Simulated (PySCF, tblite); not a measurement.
# BH₉O₂S₂Si₂, a fragment of a glass network (chain of 3): NMR shifts, core binding energies and electronic excitations, part 2 of 2

tblite 0.8.0 and PySCF 2.14.0. Atoms count from 0, parts from 1.

## (5) Core holes by ΔSCF: SCAN, X2C

What the job is given:

```
{"job": {"kind": "xps", "holes": 5}, "charge": 0, "multiplicity": 1}
O      1.328443    -1.539305    -1.534535
B      0.290564    -0.750490    -1.150124
O     -0.287811     0.100388    -2.021048
S     -0.266640    -0.898932     0.604902
Si     1.079712    -2.443860     1.277971
S     -2.491514     1.803479    -0.297442
Si    -0.822427     2.900091     0.540572
H      1.554985    -1.406600    -2.462326
H     -1.026934     0.624349    -1.663415
H      2.499136    -1.997384     1.214099
H      0.697530    -2.676697     2.701394
H      0.892241    -3.700912     0.502223
H     -2.346465     0.736708     0.526235
H     -0.934719     2.945077     2.025218
H      0.485419     2.312347     0.139585
H     -0.960097     4.267889    -0.033787
```

With the program's defaults for keys left out, this is: delta-SCF UKS SCAN, pcX-2 on the ionised atom, pcseg-1 elsewhere, spin-free X2C.

What it wrote:

```text
ground state, core basis on atom 0 (O), 190 functions
  cycle   1  E = -1559.16727998  |g| = 9.42e-01
  cycle   2  E = -1558.86487324  |g| = 1.59e+00
  cycle   3  E = -1559.32583612  |g| = 1.41e-01
  cycle   4  E = -1559.32967253  |g| = 5.96e-02
  cycle   5  E = -1559.33069843  |g| = 1.51e-02
  cycle   6  E = -1559.33074752  |g| = 7.92e-03
  cycle   7  E = -1559.33075496  |g| = 3.59e-03
  cycle   8  E = -1559.33075706  |g| = 7.59e-04
  cycle   9  E = -1559.33075818  |g| = 1.25e-04
  E(ground) = -1559.42764714 Eh
hole in O 1s of atom 0
  cycle   1  E = -1538.70310572  |g| = 2.22e+00
  cycle   2  E = -1536.25850653  |g| = 2.60e+00
  cycle   3  E = -1539.10024581  |g| = 8.04e-01
  cycle   4  E = -1539.44023337  |g| = 3.45e-01
  cycle   5  E = -1539.50127075  |g| = 1.33e-01
  cycle   6  E = -1539.51018827  |g| = 5.88e-02
  cycle   7  E = -1539.51218739  |g| = 1.88e-02
  cycle   8  E = -1539.51233717  |g| = 7.41e-03
  cycle   9  E = -1539.51236058  |g| = 2.43e-03
  cycle  10  E = -1539.51236079  |g| = 9.39e-04
  cycle  11  E = -1539.51236208  |g| = 2.47e-04
  E(ion) = -1539.61043080 Eh   <S^2> = 0.7612   hole on atom = 1.000   binding energy = 539.254 eV
ground state, core basis on atom 1 (B), 190 functions
  cycle   1  E = -1559.29926220  |g| = 8.93e-02
  cycle   2  E = -1559.29708622  |g| = 1.32e-01
  cycle   3  E = -1559.30042839  |g| = 1.60e-02
  cycle   4  E = -1559.30044646  |g| = 1.20e-02
  cycle   5  E = -1559.30047914  |g| = 1.49e-03
  cycle   6  E = -1559.30047835  |g| = 4.46e-04
  E(ground) = -1559.40196759 Eh
hole in B 1s of atom 1
  cycle   1  E = -1551.62634128  |g| = 1.18e+00
  cycle   2  E = -1549.26186500  |g| = 2.13e+00
  cycle   3  E = -1551.85203774  |g| = 5.15e-01
  cycle   4  E = -1551.99767335  |g| = 2.63e-01
  cycle   5  E = -1552.02342846  |g| = 1.49e-01
  cycle   6  E = -1552.03239088  |g| = 4.84e-02
  cycle   7  E = -1552.03367561  |g| = 1.64e-02
  cycle   8  E = -1552.03384588  |g| = 7.03e-03
  cycle   9  E = -1552.03387421  |g| = 4.28e-03
  cycle  10  E = -1552.03388498  |g| = 2.27e-03
  cycle  11  E = -1552.03388617  |g| = 1.10e-03
  cycle  12  E = -1552.03388787  |g| = 3.29e-04
  E(ion) = -1552.13632538 Eh   <S^2> = 0.7828   hole on atom = 1.000   binding energy = 197.708 eV
ground state, core basis on atom 2 (O), 190 functions
  cycle   1  E = -1559.33018813  |g| = 1.02e-01
  cycle   2  E = -1559.32917174  |g| = 8.95e-02
  cycle   3  E = -1559.32999798  |g| = 5.69e-02
  cycle   4  E = -1559.33055016  |g| = 6.36e-03
  cycle   5  E = -1559.33055799  |g| = 8.96e-04
  cycle   6  E = -1559.33055649  |g| = 2.74e-04
  E(ground) = -1559.42755755 Eh
hole in O 1s of atom 2
  cycle   1  E = -1538.70971807  |g| = 2.22e+00
  cycle   2  E = -1537.64701138  |g| = 2.43e+00
  cycle   3  E = -1539.33364923  |g| = 5.99e-01
  cycle   4  E = -1539.42643205  |g| = 4.27e-01
  cycle   5  E = -1539.53102893  |g| = 7.93e-02
  cycle   6  E = -1539.53292280  |g| = 3.58e-02
  cycle   7  E = -1539.53354650  |g| = 9.83e-03
  cycle   8  E = -1539.53359711  |g| = 4.37e-03
  cycle   9  E = -1539.53360668  |g| = 1.64e-03
  cycle  10  E = -1539.53360962  |g| = 5.64e-04
  cycle  11  E = -1539.53360966  |g| = 1.17e-04
  E(ion) = -1539.63181588 Eh   <S^2> = 0.7612   hole on atom = 1.000   binding energy = 538.670 eV
ground state, core basis on atom 5 (S), 201 functions
  cycle   1  E = -1559.44688704  |g| = 4.09e-01
  cycle   2  E = -1559.44511899  |g| = 1.19e-01
  cycle   3  E = -1559.44094764  |g| = 1.89e-01
  cycle   4  E = -1559.44788974  |g| = 1.34e-02
  cycle   5  E = -1559.44793068  |g| = 5.46e-03
  cycle   6  E = -1559.44793322  |g| = 1.12e-03
  cycle   7  E = -1559.44793484  |g| = 2.23e-04
  E(ground) = -1559.53334803 Eh
hole in S 2p of atom 5
  cycle   1  E = -1552.75430514  |g| = 1.52e+00
  cycle   2  E = -1551.24788377  |g| = 1.69e+00
  cycle   3  E = -1552.90024246  |g| = 6.37e-01
  cycle   4  E = -1553.18860901  |g| = 1.40e-01
  cycle   5  E = -1553.19162662  |g| = 1.50e-01
  cycle   6  E = -1553.20064998  |g| = 4.17e-02
  cycle   7  E = -1553.20130038  |g| = 1.35e-02
  cycle   8  E = -1553.20140056  |g| = 4.25e-03
  cycle   9  E = -1553.20140805  |g| = 1.91e-03
  cycle  10  E = -1553.20141152  |g| = 6.74e-04
  cycle  11  E = -1553.20141046  |g| = 2.90e-04
  E(ion) = -1553.29354695 Eh   <S^2> = 0.7530   hole on atom = 1.001   binding energy = 169.794 eV
  2p3/2 = 169.524 eV   2p1/2 = 170.765 eV
ground state, core basis on atom 6 (Si), 201 functions
  cycle   1  E = -1559.39523371  |g| = 2.88e-01
  cycle   2  E = -1559.39521854  |g| = 4.20e-02
  cycle   3  E = -1559.39506117  |g| = 3.95e-02
  cycle   4  E = -1559.39549830  |g| = 9.27e-03
  cycle   5  E = -1559.39552029  |g| = 1.44e-03
  cycle   6  E = -1559.39552504  |g| = 3.28e-04
  E(ground) = -1559.45318094 Eh
hole in Si 2p of atom 6
  cycle   1  E = -1555.09730377  |g| = 1.23e+00
  cycle   2  E = -1553.67933590  |g| = 1.51e+00
  cycle   3  E = -1555.18251795  |g| = 5.56e-01
  cycle   4  E = -1555.41356217  |g| = 1.19e-01
  cycle   5  E = -1555.41844462  |g| = 1.11e-01
  cycle   6  E = -1555.42397995  |g| = 3.54e-02
  cycle   7  E = -1555.42447883  |g| = 9.77e-03
  cycle   8  E = -1555.42452124  |g| = 4.42e-03
  cycle   9  E = -1555.42452926  |g| = 1.26e-03
  cycle  10  E = -1555.42453150  |g| = 4.76e-04
  E(ion) = -1555.49400539 Eh   <S^2> = 0.7525   hole on atom = 1.002   binding energy = 107.735 eV
  2p3/2 = 107.488 eV   2p1/2 = 108.113 eV
```

Wall time 41 s (1 thread of Intel Xeon 6975P-C, shared host); peak memory 0.88 GiB.

The holes in one table. −ε is the ground-state orbital energy:

| hole | stands for | ΔSCF (eV; 2p as the shell's mean) | −ε (eV) | ⟨S²⟩ |
| --- | --- | --- | --- | --- |
| O1s on O0 | O0 | 539.25 | 517.3 | 0.761 |
| B1s on B1 | B1 | 197.71 | 181.9 | 0.783 |
| O1s on O2 | O2 | 538.67 | 517.1 | 0.761 |
| S2p on S5 | S5 | 169.94 | 158.4 | 0.753 |
| Si2p on Si6 | Si6 | 107.70 | 97.0 | 0.753 |

With the spin-orbit splitting: S5 2p3/2 169.52, 2p1/2 170.77 eV; Si6 2p3/2 107.49, 2p1/2 108.11 eV. The table gives each 2p level as the mean over the whole 2p shell (two parts 2p3/2, one part 2p1/2), which differs a little from the single hole in the log.

## (6) TDDFT and polarisability: CAM-B3LYP/def2-SVPD

Same as in step 5 but for these lines:

```diff
@@ -1,2 +1,2 @@
-{"job": {"kind": "xps", "holes": 5}, "charge": 0, "multiplicity": 1}
+{"job": {"kind": "uv", "xc": "CAM-B3LYP", "basis": "def2-SVPD", "nstates": 6, "ntriplets": 2, "ip": true}, "charge": 0, "multiplicity": 1}
 O      1.328443    -1.539305    -1.534535
```

With the program's defaults for keys left out, this is: TDDFT CAM-B3LYP/def2-SVPD, vertical, gas phase, core orbitals frozen in the response.

What it wrote:

```text
coarse grid: 15336 points
cycle   1  E = -1555.3530417928  dE =  3.724e-01  |g| = 8.425e-01  |ddm| = 4.595e+00
cycle   2  E = -1555.3162401403  dE =  3.680e-02  |g| = 1.012e+00  |ddm| = 1.774e+00
cycle   3  E = -1555.4994503596  dE = -1.832e-01  |g| = 7.191e-02  |ddm| = 8.700e-01
cycle   4  E = -1555.5006542880  dE = -1.204e-03  |g| = 2.799e-02  |ddm| = 1.608e-01
cycle   5  E = -1555.5008713022  dE = -2.170e-04  |g| = 7.536e-03  |ddm| = 5.487e-02
cycle   6  E = -1555.5008821780  dE = -1.088e-05  |g| = 3.407e-03  |ddm| = 1.215e-02
cycle   7  E = -1555.5008843999  dE = -2.222e-06  |g| = 7.012e-04  |ddm| = 3.776e-03
final grid: 129320 points
cycle   8  E = -1555.6837005579  dE = -2.663e-05  |g| = 1.716e-03  |ddm| = 5.723e-02
cycle   9  E = -1555.6837007934  dE = -2.355e-07  |g| = 1.661e-03  |ddm| = 5.473e-03
cycle  10  E = -1555.6837012788  dE = -4.853e-07  |g| = 2.702e-04  |ddm| = 1.645e-03
cycle  11  E = -1555.6837012940  dE = -1.518e-08  |g| = 1.057e-04  |ddm| = 5.351e-04
cycle  12  E = -1555.6837012969  dE = -2.981e-09  |g| = 2.303e-05  |ddm| = 1.778e-04
cycle  13  E = -1555.6837012971  dE = -1.255e-10  |g| = 1.159e-05  |ddm| = 3.858e-05
converged SCF energy = -1555.6837012971

Static polarisability (au): isotropic 122.863, principal 107.999 115.812 144.778

Singlet excitations
state   eV       nm        f      main configurations
  1   6.3459    195.4   0.01543   H->L 0.48, H->L+2 0.21, H->L+3 0.10
  2   6.3671    194.7   0.00699   H-1->L+1 0.36, H-1->L+2 0.32
  3   6.4807    191.3   0.04369   H-1->L 0.64, H-1->L+1 0.13
  4   6.6776    185.7   0.00137   H->L+1 0.31, H->L 0.26, H->L+2 0.18
  5   7.1876    172.5   0.05331   H->L+6 0.28, H->L+5 0.24, H->L+7 0.22
  6   7.2800    170.3   0.00029   H->L+1 0.36, H->L+3 0.26, H->L 0.12

Triplet excitations (Tamm-Dancoff, eV): 5.9715 6.0085
Vertical ionisation energy (delta-SCF) = 9.5458 eV
```

Run time: 3 min. Hardware: 1 thread of Intel Xeon 6975P-C, shared host; peak memory 1.3 GiB.

The orbitals next to the gap, with their largest atomic shares:

| orbital | eV | atoms |
| --- | --- | --- |
| HOMO−3 | -10.79 | Si4 22 %, S3 19 %, H10 18 % |
| HOMO−2 | -10.27 | S3 50 %, Si4 13 %, S5 9 % |
| HOMO−1 | -9.22 | S5 66 %, Si6 9 %, S3 5 % |
| HOMO | -8.85 | S3 65 %, Si4 10 %, B1 8 % |
| LUMO | 0.39 | S5 19 %, B1 18 %, Si6 13 % |
| LUMO+1 | 0.62 | Si6 23 %, S5 20 %, B1 10 % |
| LUMO+2 | 0.89 | S5 20 %, Si4 16 %, S3 12 % |

With each of the 6 states as a Gaussian band of 0.4 eV half-width at 1/e, the curve within the window shown has maxima at 192 nm (ε 2,700), 174 nm (ε 2,300) L/(mol cm). Beyond the last state computed it falls off for lack of states. The curve at chosen wavelengths:

(nm, ε (L/mol/cm)): (164, 833), (166, 1239), (168, 1655), (170, 2003), (172, 2220), (174, 2289), (176, 2240), (179, 2095), (181, 2054), (183, 2104), (185, 2240), (187, 2424), (189, 2599), (191, 2710), (193, 2719), (195, 2614), (197, 2403), (199, 2114), (201, 1784), (204, 1282), (206, 982), (208, 726), (210, 519), (212, 360), (214, 243), (216, 159)

Further results of this job:

| property | computed |
| --- | --- |
| dipole moment (D) | 0.91 |
| polarisability (Å³) | 18.21 |
| HOMO–LUMO gap (eV) | 9.23 |
| −ε(HOMO) (eV) | 8.85 |

## (7) Summary of results

What follows sums up all 2 parts.

| quantity | value |
| --- | --- |
| point group | C1 |
| rotational constants (main isotopes) | 1.74, 0.55, 0.49 GHz |
| ¹H shifts against TMS (PBE0/pcSseg-1) | 7.16, 4.71, 4.68, 4.66, 4.66, 4.54, 4.41, 3.93, 1.92 ppm |
| ¹⁷O shifts against H2O (PBE0/pcSseg-1) | 143.8, 119.4 ppm |
| ¹¹B shifts against BF3·OEt2 (PBE0/pcSseg-1) | 28.1 ppm |
| ³³S shifts against CS2 (PBE0/pcSseg-1) | -248, -252 ppm |
| ²⁹Si shifts against TMS (PBE0/pcSseg-1) | -50.1, -52.3 ppm |
| potential on the surface of density 0.002 e/bohr³, 1st and 99th percentile | -0.93 V and 2.02 V |
| O1s binding energies, SCAN/pcX-2 | O0 539.25, O2 538.67 eV |
| B1s binding energies, SCAN/pcX-2 | B1 197.71 eV |
| S2p binding energies, SCAN/pcX-2 (standing for 1 of 2 atoms) | S5 169.94 eV |
| Si2p binding energies, SCAN/pcX-2 (standing for 1 of 2 atoms) | Si6 107.70 eV |
| lowest singlet (CAM-B3LYP/def2-SVPD) | 6.35 eV (195 nm), f = 0.015 |
| brightest single state of those computed | state 5, 7.19 eV, f = 0.053 |
| lowest triplet | 5.97 eV |
| vertical ionisation energy (ΔSCF) | 9.55 eV |

Bonds broke on relaxing, so the results belong to the rearranged structure. The start of the PBE0/def2-SVP relaxation was shaken at random by about 0.01 Å, so part of the energy gained, and of the first lengths quoted, undoes that. Over 14 steps the energy fell by 0.255 eV; of the close pairs, Si4–H11 changed most, 1.438 to 1.489 Å (PBE0/def2-SVP). Shifts at one fixed geometry are not the observed spectrum, which averages over the motion. At PBE0/pcSseg-1: The widest tensor belongs to S5: span 268 ppm, with a paramagnetic part of -312 ppm. At SCAN/pcX-2: O0 binds its O1s electron 0.58 eV more tightly than O2. The first singlet state (HOMO→LUMO 0.48, HOMO→LUMO+2 0.21) lies at 6.35 eV and is weak; of the 6 states computed, the strongest absorption comes from state 5 at 7.19 eV. The lowest triplet lies 0.37 eV below the lowest singlet (triplets in Tamm-Dancoff, singlets in full TDDFT). The orbital energy would give 8.85 eV for ionisation, ΔSCF gives 9.55 eV. A capped cluster stands for the solid here, so long-range fields and strain are missing, and bands or shifts of the capping hydrogens have no counterpart in it.
